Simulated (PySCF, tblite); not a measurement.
# C₆H₈BF: geometry, infrared bands and NMR shifts

Aim: predict the infrared bands and NMR shifts of C₆H₈BF (`FC1=CCCC=CB1`).

Programs: tblite 0.8.0 and PySCF 2.14.0, with density-fitted response routines of our own. Each step states its level of theory. These are calculated values for one molecule in the gas phase, unless marked as measured. Atoms count from 0, in the outputs and in this text.

## (1) Starting geometry

16 atoms, charge 0, multiplicity 1; geometry from: force field or distance geometry start.

Bonds of the start (Å): F0–C1 1.38, C1–C2 1.33, C2–C3 1.52, C3–C4 1.54, C4–C5 1.51, C5–C6 1.35, C6–B7 1.58, B7–C1 1.58, C2–H8 1.09, C3–H9 1.12, C3–H10 1.10, C4–H11 1.11, C4–H12 1.12, C5–H13 1.08, C6–H14 1.09, B7–H15 1.17.

## (2) Geometry optimisation with GFN2-xTB

Job settings and geometry (Å):

```
{"job": {"kind": "relax", "xc": "GFN2-xTB", "basis": "xTB"}, "charge": 0, "multiplicity": 1}
F      2.695300    -1.582700     0.152200
C      1.530600    -0.880500    -0.053200
C      0.404500    -1.584000    -0.187800
C     -0.950600    -0.961900    -0.484600
C     -1.329200     0.073000     0.584800
C     -0.820600     1.439700     0.208100
C      0.468600     1.724900    -0.067000
B      1.667200     0.693500    -0.092000
H      0.449100    -2.666300    -0.113000
H     -1.712600    -1.782900    -0.458100
H     -0.960200    -0.531100    -1.499300
H     -0.952000    -0.217600     1.583700
H     -2.441300     0.129700     0.657100
H     -1.530300     2.253400     0.173800
H      0.724300     2.763200    -0.271500
H      2.749700     1.138500    -0.144600
```

On the command line:

```sh
$ OMP_NUM_THREADS=1 python probes_run.py task.json out
```

This one command runs all jobs of the session in turn.

The log of the run:

```text
step      E/eV     max force
  0    -621.15721    1.171
  1    -621.22181    0.643
  2    -621.25394    0.445
  3    -621.27262    0.257
  4    -621.27964    0.165
  5    -621.28297    0.152
  6    -621.28841    0.209
  7    -621.29157    0.165
  8    -621.29363    0.110
  9    -621.29515    0.128
 10    -621.29729    0.136
 11    -621.29988    0.143
 12    -621.30247    0.114
 13    -621.30426    0.122
 14    -621.30528    0.110
 15    -621.30607    0.087
 16    -621.30692    0.069
 17    -621.30764    0.065
 18    -621.30806    0.049
 19    -621.30829    0.033
 20    -621.30847    0.033
 21    -621.30861    0.026
 22    -621.30871    0.028
 23    -621.30878    0.026
 24    -621.30886    0.021
 25    -621.30896    0.028
 26    -621.30907    0.028
 27    -621.30917    0.026
 28    -621.30928    0.031
 29    -621.30944    0.037
 30    -621.30966    0.040
 31    -621.30988    0.029
 32    -621.31004    0.028
 33    -621.31015    0.029
 34    -621.31025    0.025
 35    -621.31036    0.026
 36    -621.31045    0.019
 37    -621.31051    0.018
 38    -621.31056    0.017
 39    -621.31060    0.016
 40    -621.31064    0.015
 41    -621.31067    0.012
 42    -621.31069    0.014
 43    -621.31071    0.014
 44    -621.31073    0.013
 45    -621.31076    0.012
 46    -621.31080    0.012
 47    -621.31084    0.018
 48    -621.31090    0.020
 49    -621.31098    0.022
 50    -621.31105    0.022
 51    -621.31113    0.022
 52    -621.31119    0.021
 53    -621.31126    0.026
 54    -621.31132    0.026
 55    -621.31138    0.021
 56    -621.31146    0.024
 57    -621.31155    0.026
 58    -621.31165    0.024
 59    -621.31174    0.023
 60    -621.31182    0.022
 61    -621.31191    0.028
 62    -621.31204    0.030
 63    -621.31216    0.025
 64    -621.31225    0.018
 65    -621.31232    0.017
 66    -621.31237    0.016
 67    -621.31244    0.024
 68    -621.31254    0.030
 69    -621.31268    0.032
 70    -621.31284    0.031
 71    -621.31300    0.025
 72    -621.31312    0.019
 73    -621.31319    0.020
 74    -621.31323    0.018
 75    -621.31327    0.018
 76    -621.31331    0.017
 77    -621.31338    0.012
 78    -621.31341    0.011
 79    -621.31343    0.010
```

Relaxation path: (not every step is listed)

```csv
step,energy from step 0 (eV),largest force (eV/Å)
0,0.0000,1.1714
1,-0.0646,0.6435
2,-0.0967,0.4452
3,-0.1154,0.2572
4,-0.1224,0.1646
5,-0.1258,0.1521
6,-0.1312,0.2094
7,-0.1344,0.1655
8,-0.1364,0.1101
14,-0.1481,0.1103
20,-0.1513,0.0328
26,-0.1519,0.0276
32,-0.1528,0.0279
38,-0.1534,0.0166
44,-0.1535,0.0131
50,-0.1538,0.0220
56,-0.1543,0.0236
62,-0.1548,0.0301
68,-0.1553,0.0304
74,-0.1560,0.0181
75,-0.1561,0.0183
76,-0.1561,0.0166
77,-0.1562,0.0122
78,-0.1562,0.0114
79,-0.1562,0.0100
```

Close pairs (by a distance rule), those that changed most:

```csv
bond,before (Å),after (Å),change (Å)
C6–B7,1.581,1.541,-0.041
C1–B7,1.580,1.545,-0.035
C3–H9,1.120,1.092,-0.028
C2–C3,1.520,1.493,-0.027
C4–H12,1.116,1.091,-0.024
C4–H11,1.107,1.094,-0.012
C5–C6,1.349,1.337,-0.012
C4–C5,1.506,1.500,-0.007
```

The final coordinates are the input of the step that follows.

## (3) Harmonic vibrations with GFN2-xTB

Job settings and geometry (Å):

```
{"job": {"kind": "ir", "xc": "GFN2-xTB", "basis": "xTB"}, "charge": 0, "multiplicity": 1}
F      2.651139    -1.556633     0.073085
C      1.497242    -0.816901    -0.029516
C      0.402103    -1.543769    -0.282225
C     -0.989206    -1.017188    -0.411077
C     -1.328068     0.107129     0.571653
C     -0.781618     1.438429     0.150132
C      0.506722     1.696528    -0.097865
B      1.687013     0.715193     0.035009
H      0.516751    -2.614030    -0.412620
H     -1.684387    -1.843491    -0.248420
H     -1.144367    -0.663720    -1.437241
H     -0.930071    -0.155317     1.556410
H     -2.413626     0.177599     0.659966
H     -1.514889     2.234717     0.080371
H      0.739541     2.722771    -0.363279
H      2.778122     1.127625     0.144206
```

The log of the run:

```text
mode    cm-1     km/mol
  1      56.9      0.31
  2     152.7      2.59
  3     233.2      2.16
  4     301.2      1.07
  5     319.0      0.30
  6     335.7      4.87
  7     362.3      3.24
  8     399.1      4.37
  9     567.2      3.43
 10     650.6     13.22
 11     685.2     13.89
 12     776.6     60.95
 13     786.6     12.87
 14     849.3     75.58
 15     875.4      2.34
 16     911.2      8.94
 17     931.2      8.82
 18     965.2      1.96
 19    1019.9     44.61
 20    1038.9     31.24
 21    1067.9    149.10
 22    1139.1      4.26
 23    1141.2      7.45
 24    1199.5     47.74
 25    1232.0      0.45
 26    1254.2      5.75
 27    1325.3     15.57
 28    1326.4      1.60
 29    1344.5      0.41
 30    1376.2      8.63
 31    1455.3      5.89
 32    1467.4      2.82
 33    1634.6     73.57
 34    1657.1     43.87
 35    2642.7    134.61
 36    2921.9     15.83
 37    2951.7     27.65
 38    2977.1     14.74
 39    2989.6     43.22
 40    3015.5     36.12
 41    3032.8     88.56
 42    3042.6     28.10
```

Which atoms move in the most intense modes:

```csv
cm⁻¹,km/mol,atoms
777,61.0,"B7 23 %, H15 18 %, H13 15 %, C5 10 %"
849,75.6,"H8 56 %, C2 17 %"
1020,44.6,"C4 17 %, H15 16 %, C5 12 %"
1068,149.1,"C1 34 %, F0 16 %"
1200,47.7,"B7 32 %, H8 24 %, H15 12 %, H13 11 %"
1635,73.6,"C2 31 %, C1 26 %, C5 20 %, C6 18 %"
2643,134.6,H15 92 %
3033,88.6,"H14 55 %, H13 36 %"
```

## (4) Shielding tensors: PBE0/pcSseg-1

Same as in step 3 but for these lines:

```diff
@@ -1,2 +1,2 @@
-{"job": {"kind": "ir", "xc": "GFN2-xTB", "basis": "xTB"}, "charge": 0, "multiplicity": 1}
+{"job": {"kind": "nmr", "xc": "PBE0", "basis": "pcSseg-1"}, "charge": 0, "multiplicity": 1}
 F      2.651139    -1.556633     0.073085
```

With the program's defaults for keys left out, this is: GIAO PBE0/pcSseg-1 NMR shielding, non-relativistic, gas phase.

The log of the run:

```text
coarse grid: 13648 points
cycle   1  E = -357.5363573788  dE =  1.041e+00  |g| = 5.047e-01  |ddm| = 3.610e+00
cycle   2  E = -357.5159889621  dE =  2.037e-02  |g| = 6.411e-01  |ddm| = 8.887e-01
cycle   3  E = -357.5903298106  dE = -7.434e-02  |g| = 8.848e-02  |ddm| = 4.969e-01
cycle   4  E = -357.5915784028  dE = -1.249e-03  |g| = 4.291e-02  |ddm| = 9.157e-02
cycle   5  E = -357.5920174047  dE = -4.390e-04  |g| = 1.263e-02  |ddm| = 4.818e-02
cycle   6  E = -357.5920585031  dE = -4.110e-05  |g| = 4.892e-03  |ddm| = 1.510e-02
cycle   7  E = -357.5920641926  dE = -5.689e-06  |g| = 6.287e-04  |ddm| = 4.424e-03
final grid: 133040 points
cycle   8  E = -357.6462198405  dE = -5.394e-05  |g| = 8.774e-03  |ddm| = 3.847e-02
cycle   9  E = -357.6462083124  dE =  1.153e-05  |g| = 1.172e-02  |ddm| = 1.713e-02
cycle  10  E = -357.6462386906  dE = -3.038e-05  |g| = 1.676e-03  |ddm| = 9.866e-03
cycle  11  E = -357.6462392189  dE = -5.284e-07  |g| = 4.653e-04  |ddm| = 1.662e-03
cycle  12  E = -357.6462392676  dE = -4.868e-08  |g| = 1.622e-04  |ddm| = 4.885e-04
cycle  13  E = -357.6462392732  dE = -5.627e-09  |g| = 4.544e-05  |ddm| = 1.467e-04
cycle  14  E = -357.6462392737  dE = -4.911e-10  |g| = 7.739e-06  |ddm| = 4.726e-05
converged SCF energy = -357.6462392737

GIAO shielding tensors (ppm)
atom      isotropic    diamagn.    paramagn.     s11        s22        s33       span
  0 F      273.222     475.583    -202.361    171.682    307.751    340.232    168.550
  1 C        2.361     253.158    -250.798   -102.648     39.108     70.621    173.269
  2 C       37.720     254.877    -217.157    -65.002     36.763    141.399    206.401
  3 C      159.762     249.448     -89.685    152.583    160.767    165.937     13.354
  4 C      154.738     249.637     -94.899    145.658    158.525    160.030     14.371
  5 C       19.462     255.177    -235.716    -97.317      5.689    150.013    247.331
  6 C       42.617     256.322    -213.705    -84.758     38.944    173.664    258.422
  7 B       43.877     191.693    -147.816      0.308     12.051    119.274    118.966
  8 H       24.509      30.002      -5.493     21.612     23.732     28.182      6.570
  9 H       29.544      30.372      -0.829     24.370     28.352     35.909     11.539
 10 H       29.221      30.599      -1.378     26.173     27.797     33.693      7.519
 11 H       29.176      31.120      -1.944     27.247     27.350     32.931      5.684
 12 H       29.567      30.787      -1.220     24.671     28.194     35.837     11.167
 13 H       24.085      30.655      -6.570     21.389     23.430     27.435      6.046
 14 H       24.542      29.684      -5.142     21.737     24.203     27.686      5.949
 15 H       25.370      28.962      -3.592     22.402     26.021     27.688      5.286
```

It took 50 s on 1 thread of Arm Neoverse N1, shared host; peak memory 0.8 GiB.

The references, computed at this level on geometries of the same kind, shield at (ppm): 1H TMS 31.72, 13C TMS 186.9, 19F CFCl3 170.9, 11B BF3·OEt2 100.1. Their shielding less the atom's gives the shift. The references are single molecules in the gas phase, so shifts against H2O, NH3, PH3, H3PO4 or CFCl3 are not on the usual liquid scales and can be off by tens of ppm. Atoms listed in one row are averaged.

```csv
atoms,environment,σ (ppm),δ (ppm),δ scaled to CDCl3
C1,fully substituted alkene carbon,2.4,184.6,178.2
C5,alkene CH,19.5,167.5,161.5
C2,alkene CH,37.7,149.2,143.7
C6,alkene CH,42.6,144.3,138.9
C4,allylic sp3 CH2,154.7,32.2,29.5
C3,allylic sp3 CH2,159.8,27.2,24.6
H13,hydrogen on an alkene CH,24.08,7.63,7.30
H8,hydrogen on an alkene CH,24.51,7.21,6.90
H14,hydrogen on an alkene CH,24.54,7.18,6.87
H15,"hydrogen on a boron bonded to 2 C, in a 7-membered ring",25.37,6.35,–
"H11, H12",hydrogen on an allylic sp3 CH2,29.37,2.35,2.32
"H9, H10",hydrogen on an allylic sp3 CH2,29.38,2.33,2.31
F0,vinylic fluorine,273.2,-102.3,–
B7,"boron bonded to 2 C, H, in a 7-membered ring",43.9,56.2,–
```


Charges from the same density, by scheme (e):

```csv
atoms,Mulliken,IAO,Hirshfeld,ESP fit
F0,-0.32,-0.29,-0.11,-0.23
C1,0.09,0.15,0.01,0.04
C2,-0.16,-0.13,-0.03,-0.16
C3,-0.18,-0.26,-0.06,-0.11
C4,-0.21,-0.27,-0.07,-0.11
C5,-0.13,-0.07,0.00,-0.02
C6,-0.33,-0.29,-0.13,-0.46
B7,0.35,0.07,0.12,0.43
```

Mayer bond orders: F0–C1 0.83, C1–C2 1.76, C2–C3 1.04, C3–C4 1.04, C4–C5 1.04, C5–C6 1.85, C6–B7 1.03, B7–C1 1.03.

Ring of atoms C1, C2, C3, C4, C5, C6, B7: NICS(0) 1.9, NICS(1) -1.1, NICS(1)zz 3.6 ppm (means of both faces).

## (5) Results

| quantity | value |
| --- | --- |
| strongest single infrared mode (GFN2-xTB) | 1068 cm⁻¹, 149 km/mol |
| zero-point energy (GFN2-xTB) | 77.8 kcal/mol |
| 13C shifts against TMS (PBE0/pcSseg-1) | 184.6, 167.5, 149.2, 144.3, 32.2, 27.2 ppm |
| 1H shifts against TMS (PBE0/pcSseg-1, means over atoms taken as alike) | 7.63, 7.21, 7.18, 6.35, 2.35, 2.33 ppm |
| 19F shifts against CFCl3 (PBE0/pcSseg-1) | -102.3 ppm |
| 11B shifts against BF3·OEt2 (PBE0/pcSseg-1) | 56.2 ppm |

**Reading.** Over 79 steps the energy fell by 0.156 eV; of the close pairs, C6–B7 changed most, 1.581 to 1.541 Å. No mode is imaginary among the 42: a minimum at this level. The strongest single mode, at 1068 cm⁻¹, is spread over many atoms; the largest shares are those of C1, F0. GFN2-xTB is a fitted tight-binding method: band positions and strengths are rough. Its intensities can rank the bands wrongly.
